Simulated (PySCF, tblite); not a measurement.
**GeH₃Br: dynamics, then NMR shifts and electronic excitations on frames, part 1 of 2**

Aim: move GeH₃Br (`[GeH3][Br]`) away from its starting geometry and see how NMR shifts and electronic excitations follow the geometry.

Computed with tblite 0.8.0 and PySCF 2.14.0, with density-fitted response routines of our own, on a single molecule in the gas phase. Atoms are numbered from 0 throughout.

**Experimental background.**

The values concern the free molecule in the gas phase, which has $C_{3v}$ symmetry and therefore three $a_1$ and three doubly degenerate $e$ fundamentals. A reference work on vibrational spectroscopy gives all six. The Ge–H stretches are at $2116\ \mathrm{cm^{-1}}$ ($\nu_1$, $a_1$) and $2127.0\ \mathrm{cm^{-1}}$ ($\nu_4$, $e$) [1]. The GeH$_3$ deformations follow at $833\ \mathrm{cm^{-1}}$ ($\nu_2$, $a_1$) and $871.4\ \mathrm{cm^{-1}}$ ($\nu_5$, $e$), and the GeH$_3$ rock at $578.1\ \mathrm{cm^{-1}}$ ($\nu_6$, $e$) [1]. The Ge–Br stretch is the lowest, at $305\ \mathrm{cm^{-1}}$ ($\nu_3$, $a_1$) [1]. These are observed fundamentals, not harmonic wavenumbers. The difference matters most for the two Ge–H stretches, where anharmonicity places the fundamental below the harmonic value by some tens of $\mathrm{cm^{-1}}$, more than the separation between the two modes.

For the Ge–Br bond length, one reference work gives $2.297\ \mathrm{Å}$ [2], and another gives $2.299\ \mathrm{Å}$, from microwave and infrared spectroscopy [3]. The two compiled values differ by only $0.002\ \mathrm{Å}$. They serve to check a calculated bond length to about a hundredth of an ångström, but not to decide between methods whose results differ by a few thousandths.

Sources

[1] a printed reference work, on vibrational frequencies of small polyatomic molecules
[2] a printed reference work, on bond lengths, covalent radii and electronegativity differences
[3] a printed reference work, on gas-phase molecular structures, bond lengths and angles

The runs below aren't set against these values.

### 1 The starting structure

5 atoms, charge 0, multiplicity 1; geometry from: GFN2-xTB.

Bonds of the start (Å): Ge0–Br1 2.26, Ge0–H2 1.50, Ge0–H3 1.50, Ge0–H4 1.50.

### 2 Thermal motion with GFN2-xTB

What the job is given:

```
{"job": {"kind": "md", "xc": "GFN2-xTB", "basis": "xTB", "temperature": 300, "steps": 2000, "every": 50, "frames": 5}, "charge": 0, "multiplicity": 1}
Ge    -0.182673    -0.003442    -0.010836
Br     2.073676     0.040580     0.077775
H     -0.666018    -0.644887     1.254615
H     -0.650888     1.415433    -0.121259
H     -0.565475    -0.804831    -1.217480
```

Method: GFN2-xTB Langevin dynamics, gas phase.

Launch:

```sh
> OMP_NUM_THREADS=1 python probes_run.py task.json out
```

The driver reads the jobs from task.json and runs them one after another.

What it wrote:

```text
t/fs     T/K      E/eV
    0.0   116.4   -206.31579
   25.0   236.5   -206.29972
   50.0   328.1   -206.26875
   75.0   334.0   -206.19078
  100.0   471.4   -206.14224
  125.0   474.7   -206.18668
  150.0   334.1   -206.20690
  175.0   571.2   -206.23481
  200.0   452.6   -206.17914
  225.0   365.9   -206.12144
  250.0   360.1   -206.19139
  275.0   234.1   -206.03849
  300.0   204.6   -206.04075
  325.0   236.6   -206.04925
  350.0   239.4   -206.10929
  375.0   298.9   -206.24032
  400.0   302.6   -206.17266
  425.0   272.8   -206.16519
  450.0   159.1   -206.15588
  475.0   197.7   -206.18754
  500.0   175.0   -206.22572
  525.0   377.4   -206.23566
  550.0   382.9   -206.17717
  575.0   429.7   -206.17971
  600.0   397.3   -206.11713
  625.0   312.9   -206.00190
  650.0   220.2   -205.97353
  675.0   248.6   -206.09621
  700.0   369.9   -206.14115
  725.0   189.1   -206.19392
  750.0   229.5   -206.12283
  775.0   263.8   -206.18273
  800.0   459.3   -206.19974
  825.0   633.1   -206.22001
  850.0   431.1   -206.14853
  875.0   439.9   -206.18894
  900.0   327.6   -206.05882
  925.0   478.1   -206.18735
  950.0   419.7   -206.23015
  975.0   324.9   -206.20284
 1000.0   419.8   -206.21674
```

Distance from the start (root mean square after alignment): 0 fs 0.00 Å, 200 fs 0.12 Å, 400 fs 0.11 Å, 600 fs 0.11 Å, 800 fs 0.09 Å, 1000 fs 0.07 Å.

Positions (Å) and forces (eV/Å) at 1000 fs:

```xyz
5

Ge   -0.376    0.077   -0.114    0.834   -0.850   -0.440
Br    1.761   -0.470   -0.967   -1.054    0.244    0.455
H    -0.212    1.111    0.911    0.135    0.404    0.308
H    -1.201    0.489   -1.263   -0.123    0.263   -0.366
H    -1.032   -1.147    0.463    0.208   -0.060    0.042
```

### 3 NMR shieldings: 250 fs, PBE0/pcSseg-1

What the job is given:

```
{"job": {"kind": "nmr", "xc": "PBE0", "basis": "pcSseg-1", "pop": false}, "charge": 0, "multiplicity": 1}
Ge    -0.306700     0.252800     0.357200
Br     1.699100    -0.359400    -0.394300
H      0.038000     0.554500     1.792900
H     -0.537000     1.446700    -0.412900
H     -1.204400    -0.852800     0.075400
```

Method: GIAO PBE0/pcSseg-1 NMR shielding, non-relativistic, gas phase.

What it wrote:

```text
coarse grid: 22168 points
cycle   1  E = -4651.8684924603  dE = -1.748e+00  |g| = 1.076e+00  |ddm| = 2.258e+00
cycle   2  E = -4651.8571868715  dE =  1.131e-02  |g| = 8.984e-01  |ddm| = 8.355e-01
cycle   3  E = -4651.9192283018  dE = -6.204e-02  |g| = 1.788e-01  |ddm| = 5.547e-01
cycle   4  E = -4651.9221305876  dE = -2.902e-03  |g| = 3.292e-02  |ddm| = 1.096e-01
cycle   5  E = -4651.9221997547  dE = -6.917e-05  |g| = 3.750e-03  |ddm| = 2.184e-02
cycle   6  E = -4651.9222025918  dE = -2.837e-06  |g| = 7.466e-04  |ddm| = 5.991e-03
final grid: 42232 points
cycle   7  E = -4651.9221884936  dE = -8.581e-09  |g| = 9.717e-04  |ddm| = 2.294e-03
cycle   8  E = -4651.9221884362  dE =  5.736e-08  |g| = 1.268e-03  |ddm| = 2.317e-03
cycle   9  E = -4651.9221886838  dE = -2.476e-07  |g| = 9.025e-05  |ddm| = 1.111e-03
cycle  10  E = -4651.9221886855  dE = -1.661e-09  |g| = 1.845e-05  |ddm| = 1.002e-04
cycle  11  E = -4651.9221886855  dE = -1.455e-11  |g| = 4.842e-07  |ddm| = 1.431e-05
converged SCF energy = -4651.9221886855

GIAO shielding tensors (ppm)
atom      isotropic    diamagn.    paramagn.     s11        s22        s33       span
  0 Ge    1477.386    2755.111   -1277.725   1401.712   1442.738   1587.709    185.997
  1 Br    2990.841    3124.360    -133.520   2881.352   3023.357   3067.814    186.461
  2 H       26.355      27.449      -1.094     18.041     22.636     38.386     20.345
  3 H       27.387      28.957      -1.570     18.568     23.228     40.364     21.796
  4 H       27.283      28.510      -1.227     19.067     22.642     40.140     21.073
```

Run time: 8.5 s. Hardware: 1 thread of Arm Neoverse N1, shared host; peak memory 0.44 GiB.

Shifts follow as δ = σ(reference) − σ, with reference shieldings (ppm) from runs at the same level and on the same kind of geometry: 1H TMS 31.72, 73Ge GeMe4 1331, 79Br HBr 2622. The references are single molecules in the gas phase. Each atom is listed at this fixed geometry, with no averaging over motion; a spectrum would average atoms that exchange fast.

```csv
atoms,environment,σ (ppm),δ (ppm)
H2,hydrogen on a germanium bonded to Br,26.35,5.36
H4,hydrogen on a germanium bonded to Br,27.28,4.43
H3,hydrogen on a germanium bonded to Br,27.39,4.33
Ge0,"germanium bonded to Br, 3 H",1477,-146
Br1,bromine bonded to Ge,2991,-369
```

### 4 TDDFT and polarisability: 250 fs, PBE0/def2-SVPD

What the job is given:

```
{"job": {"kind": "uv", "xc": "PBE0", "basis": "def2-SVPD", "nstates": 5, "ntriplets": 0}, "charge": 0, "multiplicity": 1}
Ge    -0.306700     0.252800     0.357200
Br     1.699100    -0.359400    -0.394300
H      0.038000     0.554500     1.792900
H     -0.537000     1.446700    -0.412900
H     -1.204400    -0.852800     0.075400
```

Method: TDDFT PBE0/def2-SVPD, vertical, gas phase, core orbitals frozen in the response.

What it wrote:

```text
coarse grid: 22168 points
cycle   1  E = -4651.8247061822  dE = -1.544e+00  |g| = 4.031e-01  |ddm| = 2.443e+00
cycle   2  E = -4651.8181273234  dE =  6.579e-03  |g| = 4.600e-01  |ddm| = 7.366e-01
cycle   3  E = -4651.8472323536  dE = -2.911e-02  |g| = 3.420e-02  |ddm| = 4.501e-01
cycle   4  E = -4651.8473415842  dE = -1.092e-04  |g| = 4.794e-03  |ddm| = 2.996e-02
cycle   5  E = -4651.8473445501  dE = -2.966e-06  |g| = 1.926e-03  |ddm| = 1.070e-02
final grid: 42232 points
cycle   6  E = -4651.8473291549  dE =  1.388e-07  |g| = 2.256e-03  |ddm| = 6.515e-03
cycle   7  E = -4651.8473288164  dE =  3.385e-07  |g| = 2.717e-03  |ddm| = 6.626e-03
cycle   8  E = -4651.8473304871  dE = -1.671e-06  |g| = 2.195e-04  |ddm| = 3.349e-03
cycle   9  E = -4651.8473304930  dE = -5.927e-09  |g| = 2.419e-05  |ddm| = 1.931e-04
cycle  10  E = -4651.8473304931  dE = -1.273e-10  |g| = 1.012e-06  |ddm| = 3.112e-05
converged SCF energy = -4651.8473304931

Static polarisability (au): isotropic 50.903, principal 45.126 46.182 61.400

Singlet excitations
state   eV       nm        f      main configurations
  1   6.3009    196.8   0.01344   H->L 0.98
  2   6.3787    194.4   0.01539   H-1->L 0.98
  3   7.0671    175.4   0.00046   H->L+1 0.98
  4   7.1368    173.7   0.00023   H-1->L+1 0.98
  5   7.9195    156.6   0.00198   H-1->L+2 0.76, H->L+3 0.11, H->L+2 0.10
```

Run time: 8.3 s. Hardware: 1 thread of Arm Neoverse N1, shared host; peak memory 0.44 GiB.

The orbitals next to the gap, with their largest atomic shares:

```csv
orbital,eV,atoms
HOMO−3,-10.78,"Ge0 41 %, H2 22 %, H3 20 %"
HOMO−2,-10.08,"Br1 63 %, Ge0 25 %, H2 6 %"
HOMO−1,-8.19,"Br1 82 %, Ge0 11 %, H4 4 %"
HOMO,-8.12,"Br1 80 %, Ge0 11 %, H2 6 %"
LUMO,-0.46,"Ge0 43 %, Br1 30 %, H4 10 %"
LUMO+1,0.10,"Ge0 50 %, Br1 16 %, H2 13 %"
LUMO+2,1.02,"Ge0 56 %, H4 15 %, Br1 12 %"
```

With each of the 5 states as a Gaussian band of 0.4 eV half-width at 1/e, the curve within the window shown has maxima at 196 nm (ε 1,200), 157 nm (ε 81) L/(mol cm). Beyond the last state computed it falls off for lack of states. The curve at chosen wavelengths:

(nm, ε (L/mol/cm)): (151, 46), (154, 71), (156, 80), (159, 75), (162, 57), (164, 44), (167, 32), (169, 31), (172, 40), (175, 66), (177, 102), (180, 201), (183, 371), (185, 522), (188, 775), (191, 1003), (193, 1106), (196, 1156), (199, 1078), (201, 970), (204, 764), (206, 619), (209, 421), (212, 266), (214, 188), (217, 106)

Ground-state properties from the same run:

```csv
property,computed
dipole moment (D),2.18
polarisability (Å³),7.54
HOMO–LUMO gap (eV),7.66
−ε(HOMO) (eV),8.12
```

### 5 Nuclear shieldings: 425 fs, PBE0/pcSseg-1

What the job is given:

```
{"job": {"kind": "nmr", "xc": "PBE0", "basis": "pcSseg-1", "pop": false}, "charge": 0, "multiplicity": 1}
Ge    -0.311400     0.135800     0.432900
Br     1.628200    -0.502500    -0.490400
H      0.189800     1.331800     1.096400
H     -1.367200     0.385700    -0.709700
H     -0.865300    -1.052800     1.260700
```

Level: GIAO PBE0/pcSseg-1 NMR shielding, non-relativistic, gas phase.

What it wrote:

```text
coarse grid: 22168 points
cycle   1  E = -4651.8710561315  dE = -1.831e+00  |g| = 1.077e+00  |ddm| = 2.220e+00
cycle   2  E = -4651.8581039738  dE =  1.295e-02  |g| = 9.039e-01  |ddm| = 8.456e-01
cycle   3  E = -4651.9223742852  dE = -6.427e-02  |g| = 1.810e-01  |ddm| = 5.719e-01
cycle   4  E = -4651.9254982256  dE = -3.124e-03  |g| = 3.461e-02  |ddm| = 1.164e-01
cycle   5  E = -4651.9255806504  dE = -8.242e-05  |g| = 3.930e-03  |ddm| = 2.394e-02
cycle   6  E = -4651.9255839229  dE = -3.273e-06  |g| = 7.805e-04  |ddm| = 6.353e-03
final grid: 42232 points
cycle   7  E = -4651.9255849407  dE =  4.208e-09  |g| = 1.032e-03  |ddm| = 2.401e-03
cycle   8  E = -4651.9255848666  dE =  7.401e-08  |g| = 1.351e-03  |ddm| = 2.481e-03
cycle   9  E = -4651.9255851586  dE = -2.920e-07  |g| = 9.616e-05  |ddm| = 1.210e-03
cycle  10  E = -4651.9255851604  dE = -1.733e-09  |g| = 1.837e-05  |ddm| = 1.007e-04
cycle  11  E = -4651.9255851604  dE = -6.185e-11  |g| = 4.698e-07  |ddm| = 1.603e-05
converged SCF energy = -4651.9255851604

GIAO shielding tensors (ppm)
atom      isotropic    diamagn.    paramagn.     s11        s22        s33       span
  0 Ge    1460.244    2754.990   -1294.746   1328.672   1448.396   1603.663    274.991
  1 Br    2910.403    3124.345    -213.942   2861.468   2903.899   2965.843    104.375
  2 H       26.485      28.312      -1.827     17.390     22.977     39.088     21.697
  3 H       25.763      26.579      -0.816     18.999     21.523     36.766     17.767
  4 H       25.873      26.696      -0.823     18.823     21.612     37.185     18.361
```

It took 7.7 s on 1 thread of Arm Neoverse N1, shared host; peak memory 0.45 GiB.

Key values: δ Ge0 -129, Br1 -288, H3 5.95, H4 5.84 ppm.

### 6 Ultraviolet spectrum: 425 fs, PBE0/def2-SVPD

What the job is given:

```
{"job": {"kind": "uv", "xc": "PBE0", "basis": "def2-SVPD", "nstates": 5, "ntriplets": 0}, "charge": 0, "multiplicity": 1}
Ge    -0.311400     0.135800     0.432900
Br     1.628200    -0.502500    -0.490400
H      0.189800     1.331800     1.096400
H     -1.367200     0.385700    -0.709700
H     -0.865300    -1.052800     1.260700
```

Level: TDDFT PBE0/def2-SVPD, vertical, gas phase, core orbitals frozen in the response.

What it wrote:

```text
coarse grid: 22168 points
cycle   1  E = -4651.8282465177  dE = -1.628e+00  |g| = 4.017e-01  |ddm| = 2.342e+00
cycle   2  E = -4651.8205506628  dE =  7.696e-03  |g| = 4.631e-01  |ddm| = 7.284e-01
cycle   3  E = -4651.8509115737  dE = -3.036e-02  |g| = 3.512e-02  |ddm| = 4.291e-01
cycle   4  E = -4651.8510306721  dE = -1.191e-04  |g| = 5.181e-03  |ddm| = 3.094e-02
cycle   5  E = -4651.8510344935  dE = -3.821e-06  |g| = 2.061e-03  |ddm| = 1.155e-02
final grid: 42232 points
cycle   6  E = -4651.8510303829  dE =  2.206e-07  |g| = 2.488e-03  |ddm| = 6.959e-03
cycle   7  E = -4651.8510298899  dE =  4.930e-07  |g| = 3.056e-03  |ddm| = 7.367e-03
cycle   8  E = -4651.8510320144  dE = -2.125e-06  |g| = 2.384e-04  |ddm| = 3.725e-03
cycle   9  E = -4651.8510320218  dE = -7.400e-09  |g| = 2.872e-05  |ddm| = 2.077e-04
cycle  10  E = -4651.8510320220  dE = -1.965e-10  |g| = 1.045e-06  |ddm| = 3.673e-05
converged SCF energy = -4651.8510320220

Static polarisability (au): isotropic 53.114, principal 47.247 48.012 64.085

Singlet excitations
state   eV       nm        f      main configurations
  1   6.2959    196.9   0.01539   H->L 0.95
  2   6.3219    196.1   0.01755   H-1->L 0.95
  3   7.0346    176.2   0.00066   H->L+1 0.98
  4   7.0646    175.5   0.00072   H-1->L+1 0.98
  5   7.6690    161.7   0.00195   H->L+2 0.67, H-1->L+2 0.30
```

It took 7.9 s on 1 thread of Arm Neoverse N1, shared host; peak memory 0.45 GiB.

In short: HOMO -8.23 eV, LUMO -0.55 eV; lowest singlet 6.30 eV.

(Continued in part 2 of 2.)
